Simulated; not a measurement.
# GdB2 (AlB2 type): Hubbard U from linear response, part 3 of 4

What U does linear response give for GdB2 (AlB2 type), and how much does it depend on the protocol?

DFT with U by linear response, scalar-relativistic, plane waves, PAW.

## Step 4: PBEsol, one shot, started from U = 6 eV on Gd, 2×2×2 q-mesh, all-electron orthogonalised atomic projectors

Input file input.yaml:

```yaml
crystal:
  lattice:
    - [3.3061152013, 0.0, 0.0]
    - [-1.6530576006, 2.8631797522, 0.0]
    - [0.0, 0.0, 3.9571721614]
  atoms:
    - { symbol: Gd, position: [0.0, 0.0, 0.0], spin: 7.0 }
    - { symbol: B, position: [0.3333333333, 0.6666666667, 0.5] }
    - { symbol: B, position: [0.6666666667, 0.3333333333, 0.5] }
basis:
  ecutwfc: 420
  ecutrho_ratio: 4
kpoints:
  mp_grid: { grid: [8, 8, 6] }
hamiltonian:
  xc: pbesol
  hubbard:
    sites: [{ species: Gd, l: f, u_eff: linear-response, starting_u: 6.0 }]
    lr: { qmesh: [2, 2, 2] }
scf:
  occupations: { method: gaussian, width: 0.05 }
output:
  forces: true
  stress: true
  eigenvalues: true
  populations: true
  hubbard: { sites: [{ species: Gd, l: f }] }
  dos: { projected: true, de: 0.02 }
  write_density: true
  write_potential: true
  elf: true
  volumetric_format: npy
magnetization:
  spin_polarized: true
checkpoint:
  read: start.run
  write: ck
  compress: false
  write_wavefunctions: false
  write_every: 100000
```

start.run holds the state of a PBE+U run on this cell.

Launch:

```console
$ dft run input.yaml --threads 4 --pin off --max-ram 6144MiB --backend cpu --events-out ev --progress --plain --runs-dir out
```

Standard output:

```text
Warning: output.stress: scf.convergence.dr2_threshold = 1e-7 eV (the SCF's general default) is looser than the 3e-10 eV advised for a printed stress (1e-10 eV for each atom of the cell: 3). What an SCF threshold leaves in a stress goes as its square root, and in the free energy as the threshold itself, and one threshold admits the most on a small cell: of the crystals measured, under no hybrid functional and no lock of the moments, on runs that ended without the residual-converged pass, on stresses that held no estimate of that error, the worst erred by over 100 MPa in a component at 1e-7 eV an atom and by under 5 at 1e-10. Set scf.convergence.dr2_threshold to 3e-10 eV or tighter. The threshold is an SCF's pass mark: one that does not reach it within its budget of iterations ends unconverged, or closes short of it on a stop that the run arms, and scf.convergence.dr2_threshold's page says what that costs each kind of run
Warning: checkpoint.read: spin seed differs: saved 2c7e1aae9a3f…, current bffee7f78164…; the loaded state replaces the seed-built initial guess (but the starting_ns of a DFT+U solve that opens without the state's occupation matrices), so the run may converge into the producing seed's basin, or, where the symmetry group that follows from this deck's starting moments and starting_ns does not hold the saved magnetisation, lose that magnetisation at its first build. Where atoms have moved since the state was saved, this difference can also decide whether moments are moved with them. A self-consistent run of this deck without the state starts from its starting moments and, under a DFT+U term, its starting_ns
Warning: checkpoint.read: hamiltonian.xc differs: saved pbe, current pbesol; the SCF iterates under this deck's functional from the saved state
Warning: checkpoint.read: the saved state's DFT+U term is not this run's: `term`: saved at its own U and V, current at U and V computed by this input's settings. As far as this difference goes, the run starts from the state. It converges under its own deck, and can end on the saved state's solution where another lies lower in energy: compare its result with that of a run that reads no state
Warning: RAYON_NUM_THREADS=4 ignored (pool sized by the plan → 4); use --threads N
Gd: projections on atomic orbitals take those of the free atom [Kr 4d10] 4f7 5s2 5p6 5d1 6s2, of charge +0.00 (hamiltonian.pseudopotentials.projection_atoms); the dataset's partial waves leave at most 2.5e-4 of an orbital's norm unspanned inside its sphere
B: projections on atomic orbitals take those of the free atom [He] 2s2 2p1, of charge +0.00 (hamiltonian.pseudopotentials.projection_atoms); the dataset's partial waves leave at most 3.0e-9 of an orbital's norm unspanned inside its sphere
Engine: dft, aarch64-unknown-linux-gnu
Pseudopotentials: kind: paw
Pseudopotential: Gd, paw, valence charge 18, recommended cutoff 420 eV (normal), Gd.paw
Pseudopotential: B, paw, valence charge 3, recommended cutoff 420 eV (normal), B.paw
Functional definition: PBEsol
  exchange = pbesol_x
  correlation = pbesol_c
davidson cushion auto → off  (block headroom 4 ≥ Hubbard manifold empty extent 4; pin scf.eigensolver.cushion to override)
LR-U cycle 1: input U_eff = [6.000] eV
Crystal: 3 atoms, lattice volume = 37.459 Å³
Basis set: ecut = 420 eV, 745 PW (Γ), exchange–correlation on 48×48×54 points (8 copies of the dense FFT grid, shifted against one another)
Bands: 20, of which v1, the nominal top of the filled ones, is band 12 counted from 1 (11 counted from 0)
Symmetry: 24 space group operations
Space group: P6/mmm (ITA 191), of the structure as read, at distance tolerance 3.3e-5 Å
Magnetic group: BNS 191.233 (UNI 1463), of the structure as read, at distance tolerance 3.3e-5 Å
k-points: 40 of 384
Non-local potential: Gd, projectors of the file, l = 0: 3, l = 1: 2, l = 2: 2, l = 3: 3
Non-local potential: B, projectors of the file, l = 0: 2, l = 1: 2, l = 2: 1
PAW form: soft (Blöchl's): semilocal exchange-correlation on the pseudo side does not see the compensation charge
PAW frozen core: Gd, regenerated for the run's functional, and the local potential with it (the file was generated under x = pbe(κ = 0.804, μ = 0.2195149727645171), c = pbe(β = 0.06672455060314922))
PAW frozen core: B, regenerated for the run's functional, and the local potential with it (the file was generated under x = pbe(κ = 0.804, μ = 0.2195149727645171), c = pbe(β = 0.06672455060314922))
PAW one-centre angular grid: Gd, 590 points (default); XC on 64 Gauss nodes
PAW one-centre angular grid: B, 110 points (default); XC on 64 Gauss nodes
Initial density: read from a saved state, or passed on in memory by an earlier SCF of this step, an earlier step, the calling program or the single point that the run made first
Starting moments: Σ|m| = 7 μB on 1 of 3 sites; this step starts from the density that it was given
Initial wavefunctions: pseudopotential atomic-orbital guess
Functional: x = pbesol(κ = 0.804, μ = 0.12345679012345678), c = pbesol(β = 0.046)
iter 1 solved again at ethr=9.74e-5 eV; its pass at ethr=1.00e-1 eV (dr2=2.34e-2 eV) is discarded
SCF iter   1: F=—  HF=-9534.723001 eV  |F-HF|=—  |Δ(HF+E_count)|=         —  Δρ=2.69e-3 (↑2.17e-3 ↓2.69e-3)  dr2=1.90e-2  dr2_m=6.67e-5  M=7.260 μB ∫|m|=7.349 μB  β_m=0.30  ethr=9.74e-5  ⟨swp⟩=5.9  Hψ=11099  notcnv=0
preconditioner: auto → none  [insulator: Δε(μ)=0.092 eV  Ē_g=13.951 eV  σ=0.050 eV  W_gap=0.81  n_scr=8 (ndim 8)  ℏωp=28.5 eV  f_vac=0.000  D(μ)=0.39/eV (n_scr^D=0)  ε∞_Penn≈5.2]
iter 2 solved again at ethr=4.59e-6 eV; its pass at ethr=7.91e-5 eV (dr2=1.10e-3 eV) is discarded
SCF iter   2: F=—  HF=-9534.717969 eV  |F-HF|=—  |Δ(HF+E_count)|=   5.03e-3  Δρ=9.94e-4 (↑7.77e-4 ↓9.94e-4)  dr2=1.11e-3  dr2_m=4.52e-5  M=7.257 μB ∫|m|=7.345 μB  β_m=0.33  ethr=4.59e-6  ⟨swp⟩=3.3  Hψ=6550  notcnv=0  defer=7
SCF iter   3: F=—  HF=-9534.717704 eV  |F-HF|=—  |Δ(HF+E_count)|=   2.65e-4  Δρ=5.05e-4 (↑3.58e-4 ↓5.05e-4)  dr2=1.82e-4  dr2_m=1.64e-5  M=7.256 μB ∫|m|=7.344 μB  β_m=0.45  ethr=4.59e-6  ⟨swp⟩=2.7  Hψ=2972  notcnv=0  defer=1
SCF iter   4: F=—  HF=-9534.717700 eV  |F-HF|=—  |Δ(HF+E_count)|=   3.96e-6  Δρ=1.76e-4 (↑1.44e-4 ↓1.76e-4)  dr2=8.86e-6  dr2_m=4.10e-6  M=7.256 μB ∫|m|=7.342 μB  β_m=0.56  ethr=7.58e-7  ⟨swp⟩=3.0  Hψ=3049  notcnv=0  defer=2
SCF iter   5: F=—  HF=-9534.717713 eV  |F-HF|=—  |Δ(HF+E_count)|=   1.29e-5  Δρ=5.82e-5 (↑5.35e-5 ↓5.82e-5)  dr2=3.01e-7  dr2_m=8.78e-7  M=7.256 μB ∫|m|=7.341 μB  β_m=0.70  ethr=3.69e-8  ⟨swp⟩=4.2  Hψ=3780  notcnv=0  defer=1
SCF iter   6: F=—  HF=-9534.717716 eV  |F-HF|=—  |Δ(HF+E_count)|=   2.75e-6  Δρ=2.40e-5 (↑1.86e-5 ↓2.40e-5)  dr2=6.02e-8  dr2_m=1.49e-7  M=7.256 μB ∫|m|=7.340 μB  β_m=0.79  ethr=1.26e-9  ⟨swp⟩=4.6  Hψ=3846  notcnv=0  defer=1
SCF iter   7: F=—  HF=-9534.717716 eV  |F-HF|=—  |Δ(HF+E_count)|=   4.91e-7  Δρ=4.93e-6 (↑4.74e-6 ↓4.93e-6)  dr2=1.10e-9  dr2_m=6.68e-9  M=7.256 μB ∫|m|=7.340 μB  β_m=0.90  ethr=2.51e-10  ⟨swp⟩=5.0  Hψ=3813  notcnv=0
SCF iter   8: F=—  HF=-9534.717716 eV  |F-HF|=—  |Δ(HF+E_count)|=   1.58e-8  Δρ=5.80e-7 (↑5.80e-7 ↓4.78e-7)  dr2=1.88e-10  dr2_m=6.59e-11  M=7.256 μB ∫|m|=7.340 μB  β_m=0.92  ethr=4.58e-12  ⟨swp⟩=5.3  Hψ=4566  notcnv=0
SCF iter   9: F=-9534.717716 eV  HF=-9534.717716 eV  |F-HF|=1.82e-12  |Δ(HF+E_count)|=  1.82e-12  Δρ=1.36e-7 (↑1.26e-7 ↓1.36e-7)  dr2=3.17e-12  dr2_m=3.84e-12  M=7.256 μB ∫|m|=7.340 μB  ethr=1.00e-12  ⟨swp⟩=3.2  Hψ=2887  notcnv=0
SCF 1 converged in 9 iterations: F = -9534.717716 eV  dr2 = 3.17e-12
LR-U reference ψ shed before the perturbed-orbit SCFs — 0.02 GiB of wavefunction and exchange-operator storage released
NSCF: frozen V_eff on 40 k-points
NSCF: frozen V_eff on 168 k-points
DFPT response loops at q = (0, -0.5, 0) (fractional): preconditioner auto → Kerker (q_TF=auto, 2.533 Å⁻¹) (partly filled bands, converged f_vac=0.000); β = 1.00, the filter's whole step (`scf.mixing.beta` (0.30) is not read by the response loops under this deck's `scf.mixing.preconditioner`; to damp them name `kerker` or `kerker_dos`, under which they read `scf.mixing.beta`, and type it under 1.00, their step now; both keys bind the ground state too); Broyden in place of MSR1
NSCF: frozen V_eff on 168 k-points
DFPT response loops at q = (0, -0.5, -0.5) (fractional): mixed as the last ones told, above
NSCF: frozen V_eff on 40 k-points
DFPT response loops at q = (0, 0, 0) (fractional): mixed as the last ones told, above
NSCF: frozen V_eff on 80 k-points
DFPT response loops at q = (0, 0, -0.5) (fractional): mixed as the last ones told, above
LR-U cycle 1: largest |computed − input| of the U and V asked for = 0.0840 eV
LR-U result after 1 cycle(s), on the 2×2×2 q mesh at shift [0, 0, 0]:
  orbit [0]: n₀ = 7.0130, χ₀ = -0.0104 eV⁻¹, χ = -0.0098 eV⁻¹, U = 5.916 eV (written back: yes)
  q = [0.0000, 0.0000, 0.0000], weight 0.1250: sites [0] shifted on 40 pairs of k-points with 20 bands, 5 passes, the loops' stops and last bands leave some 4.6e-7 eV⁻¹ in χ
  q = [0.0000, 0.0000, -0.5000], weight 0.1250: sites [0] shifted on 40 pairs of k-points with 20 bands, 6 passes, the loops' stops and last bands leave some 2.7e-7 eV⁻¹ in χ
  q = [0.0000, -0.5000, 0.0000], weight 0.3750: sites [0] shifted on 84 pairs of k-points with 20 bands, 5 passes, the loops' stops and last bands leave some 4.3e-7 eV⁻¹ in χ
  q = [0.0000, -0.5000, -0.5000], weight 0.3750: sites [0] shifted on 84 pairs of k-points with 20 bands, 6 passes, the loops' stops and last bands leave some 2.5e-7 eV⁻¹ in χ
iter 1 solved again at ethr=7.91e-5 eV; its pass at ethr=3.10e-3 eV (dr2=1.90e-2 eV) is discarded
SCF iter   1: F=—  HF=-9534.724652 eV  |F-HF|=—  |Δ(HF+E_count)|=         —  Δρ=2.70e-3 (↑2.17e-3 ↓2.70e-3)  dr2=1.91e-2  dr2_m=7.25e-5  M=7.259 μB ∫|m|=7.349 μB  β_m=0.30  ethr=7.91e-5  ⟨swp⟩=1.2  Hψ=9671  notcnv=0
preconditioner: auto → none  [insulator: Δε(μ)=0.092 eV  Ē_g=13.919 eV  σ=0.050 eV  W_gap=0.81  n_scr=8 (ndim 8)  ℏωp=28.5 eV  f_vac=0.000  D(μ)=0.39/eV (n_scr^D=0)  ε∞_Penn≈5.2]
SCF iter   2: F=—  HF=-9534.719586 eV  |F-HF|=—  |Δ(HF+E_count)|=   5.07e-3  Δρ=9.90e-4 (↑7.90e-4 ↓9.90e-4)  dr2=1.08e-3  dr2_m=4.96e-5  M=7.257 μB ∫|m|=7.345 μB  β_m=0.33  ethr=7.91e-5  ⟨swp⟩=2.0  Hψ=2654  notcnv=0
SCF iter   3: F=—  HF=-9534.719325 eV  |F-HF|=—  |Δ(HF+E_count)|=   2.61e-4  Δρ=5.14e-4 (↑3.48e-4 ↓5.14e-4)  dr2=1.77e-4  dr2_m=1.56e-5  M=7.256 μB ∫|m|=7.344 μB  β_m=0.43  ethr=4.51e-6  ⟨swp⟩=2.6  Hψ=2798  notcnv=0
SCF iter   4: F=—  HF=-9534.719311 eV  |F-HF|=—  |Δ(HF+E_count)|=   1.36e-5  Δρ=1.95e-4 (↑1.35e-4 ↓1.95e-4)  dr2=1.22e-5  dr2_m=4.53e-6  M=7.256 μB ∫|m|=7.342 μB  β_m=0.52  ethr=7.35e-7  ⟨swp⟩=2.1  Hψ=2318  notcnv=0
SCF iter   5: F=—  HF=-9534.719324 eV  |F-HF|=—  |Δ(HF+E_count)|=   1.27e-5  Δρ=5.83e-5 (↑5.56e-5 ↓5.83e-5)  dr2=2.76e-7  dr2_m=9.61e-7  M=7.256 μB ∫|m|=7.341 μB  β_m=0.76  ethr=5.06e-8  ⟨swp⟩=2.4  Hψ=2479  notcnv=0
SCF iter   6: F=-9534.719328 eV  HF=-9534.719328 eV  |F-HF|=9.18e-8  |Δ(HF+E_count)|=   3.42e-6  Δρ=1.28e-5 (↑1.13e-5 ↓1.28e-5)  dr2=8.93e-9  dr2_m=4.65e-8  M=7.256 μB ∫|m|=7.340 μB  ethr=4.17e-10  ⟨swp⟩=11.2  Hψ=11622  notcnv=0
SCF 2 converged in 6 iterations: F = -9534.719328 eV  dr2 = 8.93e-9
SCF converged after 6 iterations
Magnetization: 7.2558 μB (15.6279 up, 8.3721 down)
Absolute magnetization: 7.3400 μB (∫|ρ↑−ρ↓|, with the PAW one-centre terms)
Spin contamination: 0.0161 ħ² per cell (⟨S²⟩ above its minimum at these occupations)
Per-site moments (μB) at R_I (Å): [(7.043812522157609, 1.1340576146151886), (-0.014131410540773843, 0.7873744318500091), (-0.0141314105407738, 0.7873744318500091)]
Free energy (F): -9534.719328 eV
Harris-Foulkes:  -9534.719328 eV  (|F-HF|=9.18e-8)
Internal energy: -9534.718726 eV  (E = F + TS)
E sigma→0 (E₀):  -9534.719027 eV
Entropy (-TS):   -0.000602 eV (-0.201 meV/atom)
Fermi energy:    14.033101 eV
--- Per-component energies (eV) ---
  E_band       = 50.757812
  E_kinetic    = 503.472272
  E_local      = -1931.455919  (includes V_loc(G=0)·N_el)
  E_nonlocal   = 308.227953
  E_hartree    = 815.274008
  E_xc         = -298.266986
  E_vxc        = -332.123483  (∫ρ·V_xc dr)
  E_hubbard    = 0.114154  (on-site DFT+U / exact-exchange correction)
  E_vhub       = -20.516713  (the Hubbard potential's part of the band-sum identity)
  E_paw        = -6494.763546  (= ΣΔE_a)
  E_vpaw       = -107.396959  (= ΣTr[D̂ρ^β])
  E_aug_tail   = -0.000006  (compensation charges beyond the density's cutoff)
  E_ewald      = -2438.011249
  E_core_change = 0.690593  (= ΣΔE_core)
  E_smearing   = -0.000602  (= −TS)
  E_closure    = -0.000000  (closes the sum)
  Σ components = -9534.719328   (vs F -9534.719328, Δ=0.00e0)
--- Forces (eV/Å), atoms counted from 1 ---
  atom   1  Gd    -0.00000000     0.00000000     0.00000000
  atom   2  B     -0.00000000     0.00000000     0.00000000
  atom   3  B      0.00000000     0.00000000     0.00000000
  max |Σ_I F_I| component: 3.70e-17 eV/Å
--- Stress (GPa, compression-positive) ---
       -4.019237       0.000000      -0.000000
       -0.000000      -4.019237       0.000000
       -0.000000       0.000000      -4.414195
  P = ⅓ Tr σ = -4.1509 GPa (-41.509 kbar)
--- Band table (eV; the first three rows and the last of 80) ---
  k-point 0 ↑: bands = ["-29.9530", "-7.4443", "-6.8424", "-6.8424", "3.4230", "7.2839", "7.4037", "7.4697", "7.4697", "7.5183", "7.5183", "7.6103", "12.7410", "13.0271", "13.3281", "13.3281", "18.9467", "18.9467", "19.6014", "19.6469"]
  k-point 1 ↑: bands = ["-29.9509", "-7.5269", "-6.8381", "-6.8381", "3.7862", "7.2853", "7.3958", "7.4589", "7.4589", "7.5275", "7.5275", "7.6103", "11.2478", "13.5497", "13.5497", "14.3871", "18.2026", "18.2026", "18.3797", "18.3797"]
  k-point 2 ↑: bands = ["-29.9468", "-7.6853", "-6.8296", "-6.8296", "4.6563", "7.2882", "7.3910", "7.4378", "7.4378", "7.5463", "7.5463", "7.6104", "9.6666", "14.1447", "14.1447", "15.7160", "17.0721", "17.0721", "17.2058", "17.2058"]
  k-point 39 ↓: bands = ["-26.6942", "-5.6909", "-5.2916", "-5.1825", "6.7409", "7.8253", "11.1874", "13.4810", "14.0584", "18.3033", "18.4288", "18.4599", "18.4914", "18.6138", "18.6671", "18.7413", "20.4301", "21.8733", "21.9772", "22.6046"]
Occupation matrices written to <dir>
--- Löwdin populations: 3 sites ---
  site symbol       q [e]    m [muB]
     0     Gd     17.4478     7.2702
     1      B      3.2651    -0.0064
     2      B      3.2651    -0.0064
  spilling = 0.000920 (of n_electrons = 24.000000)
--- Occupation matrices: 1 shell (run DFT+U table (all-electron-ortho-atomic); ε = 3.55e-4) ---
  Gd0 f_4F: site group D6h (6/mmm)
  Gd0 f_4F up     Tr n = 6.9872  λ = 0.998 0.998 0.998 0.998 0.998 0.999 0.999  [6× xz2 0.17 E1u(0.33) | z3 1.00 A2u(1.00)]
  Gd0 f_4F dn     Tr n = 0.0260  λ = 0.001 0.002 0.003 0.004 0.004 0.006 0.006  [x(x2-3y2) 1.00 B1u(1.00) | y(3x2-y2) 1.00 B2u(1.00) | z3 1.00 A2u(1.00) | 2× xz2 0.50 E1u(1.00) | 2× z(x2-y2) 0.50 E2u(1.00)]
  Tr n, λ and their labels are of the run-group-symmetrised matrices; stabiliser: 24 of 48 elements of G0×{1,Θ} (closed), max defect 3.0e-15 at τ = 7.5e-5
```

It took 30 s on 4 threads of Arm Neoverse N1, shared host; peak memory 0.6 GiB.

Result: volume 12.486 Å³/atom, pressure -4.15 GPa, metallic, moments in the atoms' spheres Gd 7.04 μB.

U = χ0⁻¹ − χ⁻¹ is taken from the full response matrices; their on-site elements and the result:

```tsv
shell on atoms	occupation in the state that responds	χ0 (1/eV)	χ (1/eV)	U (eV)
Gd 1	7.01	-0.0104	-0.00977	5.92
```

States per cell in windows of 1 eV (zero at the Fermi level), total and by projection:

```tsv
from	to	up	down	Gd 4f	B 2p	Gd 5d
-7	-6	6.99	0.10	6.79	0.13	0.05
-6	-5	0.38	0.37	0.08	0.33	0.11
-5	-4	0.31	0.25	0.02	0.29	0.09
-4	-3	0.40	0.37	0.01	0.50	0.13
-3	-2	0.79	0.69	0.01	1.03	0.29
-2	-1	0.95	0.98	0.01	1.29	0.50
-1	0	0.81	0.59	0.01	0.76	0.57
0	1	0.32	0.59	0.02	0.28	0.58
1	2	0.06	0.13	0.01	0.04	0.13
```

Below -7 eV the file holds 1.9 more states, down to its end at -10 eV.

(Part 3 of 4 ends here.)
